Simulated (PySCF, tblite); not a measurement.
# C₅H₆N₂SeSi: geometry, infrared bands and NMR shifts

What infrared bands and NMR shifts should C₅H₆N₂SeSi (`C=C(C#N)C[Se][SiH2]C#N`) show?

Programs: tblite 0.8.0 and PySCF 2.14.0, with density-fitted response routines of our own. Each step states its level of theory. These are calculated values for one molecule in the gas phase, unless marked as measured. Atoms count from 0, in the outputs and in this text.

### 1 The starting structure

15 atoms, charge 0, multiplicity 1; geometry from: force field or distance geometry start.

Bonds of the start (Å): C0–C1 1.32, C1–C2 1.44, C2–N3 1.15, C1–C4 1.50, C4–Se5 1.93, Se5–Si6 2.29, Si6–C7 1.83, C7–N8 1.17, C0–H9 1.10, C0–H10 1.08, C4–H11 1.12, C4–H12 1.12, Si6–H13 1.45, Si6–H14 1.46.

### 2 Relaxing the molecule with GFN2-xTB

The job: settings as JSON, then the geometry in Å.

```
{"job": {"kind": "relax", "xc": "GFN2-xTB", "basis": "xTB"}, "charge": 0, "multiplicity": 1}
C     -2.126000     1.171000    -1.019500
C     -1.860900     0.219000    -0.151900
C     -2.683800    -0.946400     0.030300
N     -3.352500    -1.870300     0.139700
C     -0.647700     0.284200     0.731500
Se     0.555700    -1.194500     0.463700
Si     2.445300    -0.600900    -0.679500
C      3.759000    -0.389800     0.581000
N      4.603900    -0.282300     1.381200
H     -3.038600     1.088200    -1.637000
H     -1.497200     2.041600    -1.138800
H     -0.097800     1.211300     0.444700
H     -0.967100     0.330200     1.805200
H      2.163400     0.634700    -1.374500
H      2.739900    -1.688100    -1.609400
```

On the command line:

```
> OMP_NUM_THREADS=1 python probes_run.py task.json out
```

One launch serves the whole session: the jobs run in the order shown.

The program printed:

```text
step      E/eV     max force
  0    -663.83548    3.437
  1    -663.65863   10.477
  2    -663.97827    1.296
  3    -664.00243    0.996
  4    -664.02349    0.697
  5    -664.02741    1.501
  6    -664.04973    0.421
  7    -664.05606    0.274
  8    -664.06422    0.278
  9    -664.06792    0.240
 10    -664.07245    0.194
 11    -664.07618    0.207
 12    -664.07956    0.165
 13    -664.08209    0.134
 14    -664.08472    0.165
 15    -664.08775    0.181
 16    -664.09062    0.182
 17    -664.09251    0.116
 18    -664.09370    0.092
 19    -664.09489    0.094
 20    -664.09633    0.122
 21    -664.09768    0.107
 22    -664.09876    0.077
 23    -664.09978    0.102
 24    -664.10106    0.133
 25    -664.10235    0.121
 26    -664.10321    0.066
 27    -664.10373    0.052
 28    -664.10428    0.089
 29    -664.10510    0.132
 30    -664.10615    0.133
 31    -664.10718    0.088
 32    -664.10805    0.078
 33    -664.10880    0.091
 34    -664.10945    0.097
 35    -664.10996    0.086
 36    -664.11039    0.082
 37    -664.11090    0.093
 38    -664.11157    0.101
 39    -664.11223    0.083
 40    -664.11270    0.050
 41    -664.11301    0.047
 42    -664.11335    0.069
 43    -664.11382    0.088
 44    -664.11440    0.080
 45    -664.11499    0.097
 46    -664.11568    0.098
 47    -664.11668    0.116
 48    -664.11812    0.163
 49    -664.11972    0.149
 50    -664.12107    0.087
 51    -664.12213    0.082
 52    -664.12322    0.106
 53    -664.12492    0.129
 54    -664.12743    0.136
 55    -664.13064    0.166
 56    -664.13417    0.179
 57    -664.13746    0.249
 58    -664.13452    0.659
 59    -664.14191    0.130
 60    -664.14348    0.127
 61    -664.14685    0.108
 62    -664.14798    0.136
 63    -664.14933    0.130
 64    -664.15016    0.075
 65    -664.15070    0.056
 66    -664.15095    0.042
 67    -664.15119    0.036
 68    -664.15149    0.050
 69    -664.15190    0.069
 70    -664.15231    0.060
 71    -664.15264    0.041
 72    -664.15288    0.042
 73    -664.15312    0.044
 74    -664.15337    0.042
 75    -664.15363    0.042
 76    -664.15389    0.044
 77    -664.15415    0.055
 78    -664.15446    0.061
 79    -664.15481    0.075
 80    -664.15519    0.078
 81    -664.15556    0.071
 82    -664.15589    0.072
 83    -664.15614    0.058
 84    -664.15635    0.077
 85    -664.15660    0.088
 86    -664.15700    0.088
 87    -664.15772    0.130
 88    -664.15880    0.145
 89    -664.15993    0.123
 90    -664.16065    0.071
 91    -664.16119    0.077
 92    -664.16158    0.081
 93    -664.16216    0.162
 94    -664.16282    0.097
 95    -664.16343    0.119
 96    -664.16412    0.077
 97    -664.16477    0.081
 98    -664.16559    0.103
 99    -664.16628    0.182
100    -664.16723    0.361
101    -664.16825    0.170
102    -664.16913    0.079
103    -664.16964    0.089
104    -664.17044    0.107
105    -664.17195    0.132
106    -664.17463    0.254
107    -664.17897    0.280
108    -664.18162    0.630
109    -664.18681    0.202
110    -664.18968    0.370
111    -664.19323    0.146
112    -664.19765    0.390
113    -664.20041    0.438
114    -664.20270    0.126
115    -664.20496    0.216
116    -664.20737    0.175
117    -664.21012    0.148
118    -664.21307    0.204
119    -664.21704    0.247
120    -664.22261    0.360
121    -664.22647    0.261
122    -664.22836    0.716
123    -664.23495    0.263
124    -664.23844    0.249
125    -664.24593    0.481
126    -664.25034    0.356
127    -664.25459    0.255
128    -664.25696    0.219
129    -664.25866    0.208
130    -664.25995    0.160
131    -664.26117    0.197
132    -664.26174    0.212
133    -664.26203    0.207
134    -664.26334    0.150
135    -664.26407    0.183
136    -664.26509    0.200
137    -664.26610    0.125
138    -664.26681    0.090
139    -664.26750    0.071
140    -664.26828    0.071
141    -664.26897    0.132
142    -664.26979    0.104
143    -664.27072    0.091
144    -664.27207    0.081
145    -664.27259    0.072
146    -664.27314    0.078
147    -664.27344    0.043
148    -664.27378    0.056
149    -664.27411    0.058
150    -664.27440    0.056
151    -664.27465    0.089
152    -664.27493    0.105
153    -664.27544    0.114
154    -664.27598    0.096
155    -664.27644    0.056
156    -664.27669    0.028
157    -664.27682    0.037
158    -664.27690    0.024
159    -664.27697    0.032
160    -664.27704    0.021
161    -664.27712    0.023
162    -664.27719    0.017
163    -664.27722    0.013
164    -664.27723    0.027
165    -664.27724    0.021
166    -664.27725    0.011
167    -664.27726    0.010
```

Relaxation path: (not every step is listed) (the energy doesn't fall at every step)

```csv
step,energy from step 0 (eV),largest force (eV/Å)
0,0.0000,3.4367
1,0.1768,10.4768
2,-0.1428,1.2961
3,-0.1670,0.9963
4,-0.1880,0.6975
5,-0.1919,1.5014
6,-0.2142,0.4212
7,-0.2206,0.2742
8,-0.2287,0.2784
23,-0.2643,0.1024
38,-0.2761,0.1010
53,-0.2894,0.1285
68,-0.3160,0.0503
83,-0.3207,0.0579
98,-0.3301,0.1034
113,-0.3649,0.4377
128,-0.4215,0.2189
143,-0.4352,0.0915
158,-0.4414,0.0238
162,-0.4417,0.0165
163,-0.4417,0.0129
164,-0.4418,0.0274
165,-0.4418,0.0209
166,-0.4418,0.0112
167,-0.4418,0.0098
```

Distances of close pairs at the start and the end, largest changes first:

```csv
bond,before (Å),after (Å),change (Å)
C4–Se5,1.925,1.997,+0.071
Si6–C7,1.833,1.870,+0.038
C4–H12,1.121,1.092,-0.029
C0–H9,1.105,1.077,-0.028
C4–H11,1.115,1.091,-0.025
C7–N8,1.169,1.145,-0.023
C1–C2,1.438,1.419,-0.019
C0–C1,1.315,1.334,+0.019
```

The next job starts from the end point, and lists it.

### 3 Vibrational analysis with GFN2-xTB

The job: settings as JSON, then the geometry in Å.

```
{"job": {"kind": "ir", "xc": "GFN2-xTB", "basis": "xTB"}, "charge": 0, "multiplicity": 1}
C     -0.977867     1.427847    -0.622980
C     -1.266982     0.308210     0.041383
C     -2.285502    -0.559037    -0.431981
N     -3.095520    -1.272356    -0.815639
C     -0.557128    -0.131929     1.274160
Se     0.477028    -1.812885     0.971692
Si     1.726622    -1.147617    -0.816929
C      2.342783     0.576452    -0.434490
N      2.667825     1.640416    -0.162770
H     -1.517378     1.708995    -1.511670
H     -0.201397     2.094138    -0.287044
H      0.143342     0.628901     1.621125
H     -1.258654    -0.390406     2.069972
H      0.927787    -1.019379    -2.035196
H      2.870627    -2.043360    -0.892856
```

The program printed:

```text
mode    cm-1     km/mol
  1      14.6      3.69
  2      48.2      9.29
  3      60.4      3.51
  4      77.4      6.36
  5      99.9      1.34
  6     153.1      0.66
  7     193.6      6.00
  8     252.7      4.44
  9     287.4      4.80
 10     312.3      2.58
 11     344.9      1.59
 12     376.2     31.36
 13     458.6     55.87
 14     489.3      9.24
 15     550.9     10.67
 16     559.8      4.43
 17     615.9     32.45
 18     644.0      1.07
 19     673.2    378.53
 20     716.1      1.76
 21     727.5    205.49
 22     796.6      1.48
 23     851.9      5.41
 24     906.5     34.61
 25     955.5      3.11
 26    1088.4      0.82
 27    1171.3      9.50
 28    1261.9      9.61
 29    1388.6      2.96
 30    1414.9      3.14
 31    1653.3      6.77
 32    2265.3    202.36
 33    2332.3    195.92
 34    2347.6     31.32
 35    2378.0    108.52
 36    2965.2      3.33
 37    2972.5      7.94
 38    3108.0      0.63
 39    3140.6     10.75
```

Hardware: 1 thread of Arm Neoverse N1, shared host.

Which atoms move in the most intense modes:

```csv
cm⁻¹,km/mol,atoms
459,55.9,"H14 36 %, H13 35 %, Si6 16 %, C7 11 %"
616,32.5,"Si6 26 %, N8 26 %, H13 25 %, C7 18 %"
673,378.5,"H13 37 %, H14 29 %, Si6 24 %"
728,205.5,"H13 49 %, H14 43 %"
906,34.6,"H10 40 %, H9 36 %, C0 23 %"
2265,202.4,H13 97 %
2332,195.9,H14 96 %
2378,108.5,"C2 60 %, N3 39 %"
```

### 4 NMR shieldings: PBE0/pcSseg-1

Same as in step 3 but for these lines:

```diff
@@ -1,2 +1,2 @@
-{"job": {"kind": "ir", "xc": "GFN2-xTB", "basis": "xTB"}, "charge": 0, "multiplicity": 1}
+{"job": {"kind": "nmr", "xc": "PBE0", "basis": "pcSseg-1"}, "charge": 0, "multiplicity": 1}
 C     -0.977867     1.427847    -0.622980
```

Method: GIAO PBE0/pcSseg-1 NMR shielding, non-relativistic, gas phase.

The program printed:

```text
coarse grid: 64720 points
cycle   1  E = -2993.5143087532  dE =  8.977e-02  |g| = 8.333e-01  |ddm| = 3.955e+00
cycle   2  E = -2993.2836051898  dE =  2.307e-01  |g| = 1.210e+00  |ddm| = 1.370e+00
cycle   3  E = -2993.5566439592  dE = -2.730e-01  |g| = 4.380e-01  |ddm| = 1.129e+00
cycle   4  E = -2993.5956736023  dE = -3.903e-02  |g| = 6.001e-02  |ddm| = 2.814e-01
cycle   5  E = -2993.5961502883  dE = -4.767e-04  |g| = 2.201e-02  |ddm| = 6.917e-02
cycle   6  E = -2993.5962787206  dE = -1.284e-04  |g| = 6.222e-03  |ddm| = 2.744e-02
cycle   7  E = -2993.5962858026  dE = -7.082e-06  |g| = 3.288e-03  |ddm| = 7.270e-03
cycle   8  E = -2993.5962882858  dE = -2.483e-06  |g| = 1.017e-03  |ddm| = 3.152e-03
final grid: 135256 points
cycle   9  E = -2993.5963549942  dE =  6.225e-07  |g| = 2.084e-03  |ddm| = 3.554e-03
cycle  10  E = -2993.5963508592  dE =  4.135e-06  |g| = 4.825e-03  |ddm| = 4.091e-03
cycle  11  E = -2993.5963559328  dE = -5.074e-06  |g| = 2.857e-04  |ddm| = 2.858e-03
cycle  12  E = -2993.5963559536  dE = -2.083e-08  |g| = 5.263e-05  |ddm| = 3.014e-04
cycle  13  E = -2993.5963559543  dE = -7.458e-10  |g| = 6.806e-06  |ddm| = 5.487e-05
converged SCF energy = -2993.5963559543

GIAO shielding tensors (ppm)
atom      isotropic    diamagn.    paramagn.     s11        s22        s33       span
  0 C       45.293     253.729    -208.436    -72.540     50.510    157.908    230.448
  1 C       60.836     262.403    -201.567    -52.067     82.709    151.866    203.933
  2 C       64.509     259.700    -195.191    -54.752    -45.017    293.297    348.050
  3 N      -52.312     340.812    -393.125   -205.187   -192.788    241.038    446.225
  4 C      148.792     246.893     -98.101    128.508    153.173    164.693     36.185
  5 Se    1905.501    3001.659   -1096.158   1614.405   1695.213   2406.885    792.480
  6 Si     409.360     879.044    -469.684    367.597    408.408    452.074     84.477
  7 C       63.528     265.221    -201.693    -49.573    -47.516    287.672    337.245
  8 N      -98.502     337.652    -436.154   -302.791   -279.033    286.318    589.109
  9 H       25.376      30.284      -4.908     21.385     24.985     29.758      8.373
 10 H       25.127      33.447      -8.319     20.573     25.078     29.731      9.159
 11 H       27.798      32.653      -4.856     22.755     26.188     34.450     11.695
 12 H       28.253      29.714      -1.461     22.691     26.048     36.020     13.329
 13 H       26.756      29.179      -2.423     23.086     24.842     32.338      9.252
 14 H       26.714      26.634       0.080     22.802     24.081     33.259     10.457
```

It took 96 s on 1 thread of Arm Neoverse N1, shared host; peak memory 0.94 GiB.

The references, computed at this level on geometries of the same kind, shield at (ppm): ¹H TMS 31.72, ¹³C TMS 186.9, ²⁹Si TMS 349.2, ¹⁵N NH3 267.7, ⁷⁷Se Me2Se 1758. Their shielding less the atom's gives the shift. The references are single molecules in the gas phase, so shifts against H2O, NH3, PH3, H3PO4 or CFCl3 are not on the usual liquid scales and can be off by tens of ppm. Atoms listed in one row are averaged.

```csv
atoms,environment,σ (ppm),δ (ppm)
C0,terminal =CH2 carbon,45.3,141.6
C1,fully substituted alkene carbon,60.8,126.1
C7,nitrile carbon,63.5,123.4
C2,nitrile carbon,64.5,122.4
C4,allylic sp3 CH2 bonded to Se,148.8,38.1
H10,hydrogen on a terminal =CH2 carbon,25.13,6.59
H9,hydrogen on a terminal =CH2 carbon,25.38,6.34
"H13, H14","hydrogen on a silicon bonded to C, Se",26.73,4.98
"H11, H12",hydrogen on an allylic sp3 CH2 bonded to Se,28.03,3.69
N8,nitrile nitrogen,-98.5,366.2
N3,nitrile nitrogen,-52.3,320.0
Se5,"selenium bonded to C, Si",1906,-147
Si6,"silicon bonded to C, Se, 2 H",409.4,-60.2
```

Charges from the same density, by scheme (e):

```csv
atoms,Mulliken,IAO,Hirshfeld,ESP fit
C0,0.02,-0.26,-0.05,-0.41
C1,-0.43,-0.04,0.01,0.04
C2,0.19,0.13,0.07,0.42
N3,-0.23,-0.23,-0.21,-0.46
C4,-0.15,-0.35,-0.07,-0.56
Se5,-0.31,-0.07,-0.01,-0.10
Si6,0.71,0.63,0.34,0.24
C7,-0.19,-0.16,-0.03,0.19
N8,-0.21,-0.20,-0.19,-0.38
```

Mayer bond orders: C0–C1 1.89, C1–C2 1.00, C2–N3 3.03, C1–C4 1.02, C4–Se5 1.01, Se5–Si6 0.98, Si6–C7 0.81, C7–N8 2.90.

The fields below are evaluated on a grid from the run's orbitals.

Frontier orbitals at PBE0/pcSseg-1, with the share of their density that lies nearest to each atom:

```csv
orbital,energy (eV),lies on
HOMO,-7.46,Se5 81 %
LUMO,-1.92,C0 27 %; C1 20 %; N3 11 %
```

ELF in a plane through or near 4 of the atoms.

Values, 10 rows by 14 columns:
```
0.00 0.00 0.00 0.00 0.00 0.00 0.00 0.00 0.00 0.00 0.00 0.00 0.00 0.00
0.00 0.00 0.00 0.00 0.00 0.01 0.18 0.17 0.00 0.00 0.00 0.00 0.00 0.00
0.00 0.00 0.59 0.90 0.16 0.08 0.56 0.68 0.01 0.17 0.48 0.37 0.01 0.00
0.00 0.06 1.00 1.00 0.91 0.36 0.57 0.40 0.07 0.72 0.71 0.70 0.16 0.00
0.00 0.01 0.47 0.79 0.32 0.48 0.34 0.05 0.61 0.22 0.76 0.41 0.07 0.00
0.00 0.00 0.03 0.55 0.94 0.76 0.03 0.65 0.70 0.51 0.22 0.07 0.00 0.00
0.00 0.00 0.17 0.62 0.66 0.63 0.02 0.60 0.45 0.56 0.08 0.00 0.00 0.00
0.00 0.00 0.10 0.49 0.61 0.37 0.03 0.97 0.69 0.40 0.07 0.00 0.00 0.00
0.00 0.00 0.00 0.20 0.35 0.11 0.00 0.32 0.07 0.02 0.00 0.00 0.00 0.00
0.00 0.00 0.00 0.00 0.00 0.00 0.00 0.00 0.00 0.00 0.00 0.00 0.00 0.00
```
The map spans 11.5 Å across and 9.3 Å up, centred on the molecule. Atoms in the plane (x, y in Å): C0 (1.1, -1.3), C2 (2.1, 0.8), Si6 (-1.9, 0.9), H14 (-3.2, 1.6).

On the surface of density 0.002 e/bohr³ the electrostatic potential runs from -1.62 V near N3 to 1.78 V near H14.

### 5 Results

| quantity | value |
| --- | --- |
| strongest single infrared mode (GFN2-xTB) | 673 cm⁻¹, 379 km/mol |
| zero-point energy (GFN2-xTB) | 58.1 kcal/mol |
| ¹³C shifts against TMS (PBE0/pcSseg-1) | 141.6, 126.1, 123.4, 122.4, 38.1 ppm |
| ¹H shifts against TMS (PBE0/pcSseg-1, means over atoms taken as alike) | 6.59, 6.34, 4.98, 3.69 ppm |
| ¹⁵N shifts against NH3 (PBE0/pcSseg-1) | 366.2, 320.0 ppm |
| ⁷⁷Se shifts against Me2Se (PBE0/pcSseg-1) | -147 ppm |
| ²⁹Si shifts against TMS (PBE0/pcSseg-1) | -60.2 ppm |
| surface potential, least and greatest | -1.62 V and 1.78 V |

**Reading.** Over 167 steps the energy fell by 0.442 eV; of the close pairs, C4–Se5 changed most, 1.925 to 1.997 Å. All 39 modes are real, so the xTB geometry is a minimum. The strongest single mode, at 673 cm⁻¹, is spread over several atoms, H13, H14, Si6 among them. Unscaled tight-binding wavenumbers are off by several per cent, some by more. Its intensities can rank the bands wrongly. C0 (terminal =CH2 carbon) lies farthest downfield among carbon, at 141.6 ppm; the olefinic region. At PBE0/pcSseg-1: The largest span, 792 ppm, is at Se5, where the paramagnetic term is -1096 ppm. At PBE0/pcSseg-1, counted by nearest atom on the grid, the HOMO lies on Se5 81 %, the LUMO on C0 27 %; C1 20 %. Spin-orbit coupling is left out, which matters for shieldings and couplings at and beside the heavy atoms.
